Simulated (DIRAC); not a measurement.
**SVWN3/cc-pVTZ (ECP-SF, core potential, basis special Tl:cc-pVTZ-PP) run of OTl−**

Aim: the energy change on altering one bond length of OTl− at SVWN3/cc-pVTZ (ECP-SF, core potential, basis special Tl:cc-pVTZ-PP), from 2 runs. 

The results are computed with DIRAC 26.1 (patched).

### Step 1. The molecule

OTl− has 2 atoms, charge -1, and is taken as a singlet. Geometry: optimised at PBE0/ECP-SO.

Bond lengths: Tl1–O2 2.005 Å.

### Step 2. A single-point energy at SVWN3/cc-pVTZ (ECP-SF, core potential, basis special Tl:cc-pVTZ-PP)

Input file OTl.mol:

```
DIRAC
OTl
cc-pVTZ
C   2 -1           A
       81.    1
Tl        0.00000000      0.00000000      0.00000000
LARGE BASIS cc-pVTZ-PP
ECPLIB ECPDS60MDFSF
        8.    1
O         0.00000000      0.00000000      2.00488592
LARGE BASIS cc-pVTZ
FINISH
```

Input file dft.inp:

```
# Kramers-restricted calculation
**DIRAC
.TITLE
 OTl SVWN3
.WAVE FUNCTION
.PROPERTIES
**HAMILTONIAN
.ECP
.DFT
SVWN3
**WAVE FUNCTION
.SCF
*SCF
.MAXITR
 100
.LSHIFT
 0.40
**PROPERTIES
.DIPOLE
*END OF
```

Started as:

```sh
$ pam --inp=dft.inp --mol=OTl.mol --noarch --mw=122 --aw=276
```

Standard output:

```text
**************************************************************************
    *******************************  OTl SVWN3 *******************************
    **************************************************************************

 Jobs in this run:
   * Wave function
   * Properties

    **************************************************************************
    ************************** General DIRAC set-up **************************
    **************************************************************************

[... 118 lines left out ...]
  Nuclear repulsion energy                       :     44.342558588766 Hartree
[... 105 lines left out ...]
   Weighted mixed functional:
[... 43 lines left out ...]
 * Convergence on norm of error vector (gradient).
[... 1 line left out ...]
   Allowed convergence:1.000D-06
[... 11 lines left out ...]
 * No quadratic convergent Hartree-Fock
[... 114 lines left out ...]
   DFT exchange-correlation energy:               =       -16.4081044863072592
[... 16 lines left out ...]
* Convergence on norm of error vector (gradient).
[... 3 lines left out ...]
* ERGVAL - convergence in total energy
[... 1 line left out ...]
* EVCVAL - convergence in error vector (gradient)
[... 14 lines left out ...]
                                   TOTAL ENERGY
[... 10 lines left out ...]
   Total energy                             :    -247.60849771800036
[... 78 lines left out ...]
* Dipole moment:
[... 1 line left out ...]
          Electronic               Nuclear                  Total
          contribution             contribution             contribution
----------------------------------------------------------------------------
x         0.00000000 Debye         0.00000000 Debye         0.00000000 Debye
y         0.00000000 Debye         0.00000000 Debye         0.00000000 Debye
z       -60.96425888 Debye        56.82425366 Debye        -4.14000522 Debye
----------------------------------------------------------------------------
x         0.00000000 a.u.          0.00000000 a.u.          0.00000000 a.u.
y         0.00000000 a.u.          0.00000000 a.u.          0.00000000 a.u.
z       -23.98518482 a.u.         22.35638145 a.u.         -1.62880337 a.u.
----------------------------------------------------------------------------

 1 a.u. =   2.54174647 Debye

 * Closing HDF5 checkpoint file
    - Checkpoint file contains all required data, can be used for restarts
    - Checkpoint file closed

*****************************************************
********** E N D   of   D I R A C  output  **********
*****************************************************

>>>> Total WALL time used in DIRAC: 8s
```

It took 7.5 s on 1 thread of Arm Neoverse V1, shared host; peak memory 0.079 GiB.

### Step 3. The distorted shape, same level

Input file mol.mol:

```
DIRAC
OTl

C   2 -1 0         A
       81.    1
Tl        0.01885700      0.02113100      0.00970100
LARGE BASIS cc-pVTZ-PP
ECPLIB ECPDS60MDFSF
        8.    1
O        -0.01329000      0.02736500      1.87990300
LARGE BASIS cc-pVTZ
FINISH
```

Input file calc.inp:

```
**DIRAC
.TITLE
 OTl
.WAVE FUNCTION
.PROPERTIES
**HAMILTONIAN
.ECP
.DFT
SVWN3
**WAVE FUNCTION
.SCF
*SCF
.MAXITR
 100
.LSHIFT
 0.40
**PROPERTIES
.DIPOLE
*END OF INPUT
```

Started as:

```sh
$ pam --inp=calc.inp --mol=mol.mol --noarch --mw=122 --aw=276
```

Standard output:

```text
**************************************************************************
    **********************************  OTl **********************************
    **************************************************************************

 Jobs in this run:
   * Wave function
   * Properties

    **************************************************************************
    ************************** General DIRAC set-up **************************
    **************************************************************************

[... 75 lines left out ...]
  Nuclear repulsion energy                       :     47.528634335323 Hartree
[... 85 lines left out ...]
   Weighted mixed functional:
[... 43 lines left out ...]
 * Convergence on norm of error vector (gradient).
[... 1 line left out ...]
   Allowed convergence:1.000D-06
[... 11 lines left out ...]
 * No quadratic convergent Hartree-Fock
[... 104 lines left out ...]
   DFT exchange-correlation energy:               =       -16.5137984136157669
[... 16 lines left out ...]
* Convergence on norm of error vector (gradient).
[... 3 lines left out ...]
* ERGVAL - convergence in total energy
[... 1 line left out ...]
* EVCVAL - convergence in error vector (gradient)
[... 14 lines left out ...]
                                   TOTAL ENERGY
[... 10 lines left out ...]
   Total energy                             :    -247.60105000260640
[... 43 lines left out ...]
* Dipole moment:
[... 1 line left out ...]
          Electronic               Nuclear                  Total
          contribution             contribution             contribution
----------------------------------------------------------------------------
x        -1.41594591 Debye         1.39137793 Debye        -0.02456797 Debye
y        -3.29724111 Debye         3.18294447 Debye        -0.11429664 Debye
z       -77.10152189 Debye        73.21498526 Debye        -3.88653663 Debye
----------------------------------------------------------------------------
x        -0.55707598 a.u.          0.54741019 a.u.         -0.00966578 a.u.
y        -1.29723446 a.u.          1.25226670 a.u.         -0.04496776 a.u.
z       -30.33407256 a.u.         28.80499140 a.u.         -1.52908115 a.u.
----------------------------------------------------------------------------

 1 a.u. =   2.54174647 Debye

 * Closing HDF5 checkpoint file
    - Checkpoint file contains all required data, can be used for restarts
    - Checkpoint file closed

*****************************************************
********** E N D   of   D I R A C  output  **********
*****************************************************

>>>> Total WALL time used in DIRAC: 18s
```

It took 18 s on 1 thread of Arm Neoverse V1, shared host; peak memory 0.079 GiB.

### Step 4. Summary of results

Level: SVWN3/cc-pVTZ (ECP-SF, core potential, basis special Tl:cc-pVTZ-PP).

| quantity | value |
| --- | --- |
| first shape: total energy | -247.60850 Eh |
| first shape: HOMO energy | 0.33 eV |
| first shape: LUMO energy | 2.80 eV |
| first shape: HOMO–LUMO gap | 2.48 eV |
| distorted shape: total energy | -247.60105 Eh |
| distorted shape: HOMO energy | 0.48 eV |
| distorted shape: LUMO energy | 3.00 eV |
| distorted shape: HOMO–LUMO gap | 2.53 eV |
| energy change with the Tl1–O2 bond shortened from 2.005 to 1.870 Å | 0.203 eV |

**Reading.** With the Tl1–O2 bond shortened from 2.005 to 1.870 Å the energy rises by 0.20 eV (19.6 kJ/mol). The first shape isn't relaxed at this level, so the change isn't measured from a minimum. The HOMO of this anion lies above zero, so its frontier levels hang on the basis. The HOMO (first shape) lies at positive energy, 0.33 eV: either the electron is unbound or self-interaction and a compact basis push the level up; values depend on the basis. The HOMO (distorted shape) lies at positive energy, 0.48 eV: either the electron is unbound or self-interaction and a compact basis push the level up; values depend on the basis.
